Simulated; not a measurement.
# C2F6 (SMILES FC(F)(F)C(F)(F)F): r2SCAN0/6-31G(d) (spherical functions)

Aim: the electronic atomisation energy of C2F6 at r2SCAN0/6-31G* (spherical functions), from 3 runs. 

Program for the calculation: unnamed code.

48 further runs of the same task are left out: 10 that didn't finish, 38 set aside as unsound or not needed. Runs told in other sessions of the task aren't counted.

## (1) The system as given

The species is C2F6 (8 atoms), meant as a singlet with charge 0. SMILES: `FC(F)(F)C(F)(F)F`. The shape is that of a PBE0-D4/def2-TZVP optimisation.

Bond lengths: F1–C2 1.325 Å, C2–F3 1.325 Å, C2–F4 1.325 Å, C2–C5 1.549 Å, C5–F6 1.325 Å, C5–F7 1.325 Å, C5–F8 1.325 Å. Some angles: F1–C2–F3 109.1°, F1–C2–F4 109.1°, F1–C2–C5 109.8°, F3–C2–F4 109.1°, F3–C2–C5 109.8°, F4–C2–C5 109.8°, C2–C5–F6 109.8°, C2–C5–F7 109.8°, C2–C5–F8 109.8°, F6–C5–F7 109.1°.

## (2) The energy at r2SCAN0/6-31G(d) (spherical functions)

Contents of run.yaml:

```yaml
crystal:
  periodic: [false, false, false]
  atoms:
    - {symbol: F, position_ang: [1.065570, -0.767260, 1.152000]}
    - {symbol: C, position_ang: [0.662650, -0.397300, -0.054910]}
    - {symbol: F, position_ang: [1.596070, 0.361280, -0.610920]}
    - {symbol: F, position_ang: [0.478560, -1.476610, -0.801220]}
    - {symbol: C, position_ang: [-0.662670, 0.397270, 0.054890]}
    - {symbol: F, position_ang: [-0.477000, 1.479670, 0.796360]}
    - {symbol: F, position_ang: [-1.068680, 0.762200, -1.152500]}
    - {symbol: F, position_ang: [-1.594500, -0.359250, 0.616310]}
basis:
  gaussian:
    orbitals: 6-31G_st_-spherical.json
hamiltonian:
  xc: {name: r2SCAN0}
accuracy: high
output: {orbitals: {seedname: orbitals}}
```

The basis set 6-31G* is read from a file made from the Basis Set Exchange's data (not shown).

The run is started by

```
$ dft run run.yaml --threads 1 --pin off --max-ram 3480MiB --events-out events.jsonl --progress --plain --runs-dir runs
```

The program printed:

```text
Warning: RAYON_NUM_THREADS=1 ignored (pool sized by the plan → 1); use --threads N
Functional definition: r2SCAN0
  name "r2SCAN0"
  parameter a = 0.25
  parameter k0 = 0.174
  parameter k1 = 0.065
  parameter a1 = 4.9479
  exchange = (1 - a)*r2scan_x(k0 = k0, k1 = k1, a1 = a1) + a*exact_x
  correlation = r2scan_c
2589 factors; integrals over basis functions are off by at most 3.2e-9 eV
mean field evaluation 1: about -18361.0460 eV, gradient 5.0e1 eV
mean field evaluation 2: about -18358.0847 eV, gradient 6.7e1 eV
mean field evaluation 4: about -18364.6069 eV, gradient 4.3e-1 eV
mean field evaluation 8: about -18364.9295 eV, gradient 4.1e-2 eV
mean field evaluation 16: about -18364.9296 eV, gradient 3.6e-6 eV
mean field -18364.92955748 eV, -674.8987130409 hartree, gradient 7.2e-8 eV, S^2 0.000000; 0 other end points of the search recorded, 0 dependent functions left out
reference -18364.92955765 eV, -674.8987130473 hartree; 33, 33 occupied and 79, 79 virtual orbitals, 2589 factors
Total energy: -18364.92955765 eV, -674.8987130473 hartree
```

It took 26 s on 1 thread of Arm Neoverse V1, shared host; peak memory 0.55 GiB.

## (3) The C atom, same level

Contents of input.yaml:

```yaml
crystal:
  periodic: [false, false, false]
  atoms:
    - symbol: C
      position_ang: [0.000000, 0.000000, 0.000000]
basis:
  gaussian:
    orbitals: 6-31G_st_-spherical.json
magnetization:
  spin_polarized: true
  initial_magnetization: 2
hamiltonian:
  xc: {name: r2SCAN0}
accuracy: high
```

The basis set 6-31G* is read from a file made from the Basis Set Exchange's data (not shown).

Run the same way, it converges to -37.82117 Eh (log not shown).

## (4) The F atom

Contents of run.yaml:

```yaml
crystal:
  periodic: [false, false, false]
  atoms:
    - symbol: F
      position_ang: [0.000000, 0.000000, 0.000000]
basis:
  gaussian: {orbitals: 6-31G_st_-spherical.json}
magnetization: {spin_polarized: true, initial_magnetization: 1}
hamiltonian: {xc: {name: r2SCAN0}}
accuracy: high
```

The basis set 6-31G* is read from a file made from the Basis Set Exchange's data (not shown).

Run the same way, it converges to -99.66913 Eh (log not shown).

## (5) Summary of results

Level: r2SCAN0/6-31G* (spherical functions).

| quantity | value |
| --- | --- |
| molecule: total energy | -674.89871 Eh |
| molecule: HOMO energy | -11.18 eV |
| molecule: LUMO energy | 3.16 eV |
| molecule: HOMO–LUMO gap | 14.34 eV |
| C atom: total energy | -37.82117 Eh |
| C atom: ⟨S²⟩ | 2.004 |
| F atom: total energy | -99.66913 Eh |
| F atom: ⟨S²⟩ | 0.752 |
| electronic atomisation energy | 33.786 eV |

What this shows: Taking the molecule apart into free atoms costs 33.79 eV (3260 kJ/mol), before zero-point energy and without spin-orbit coupling.
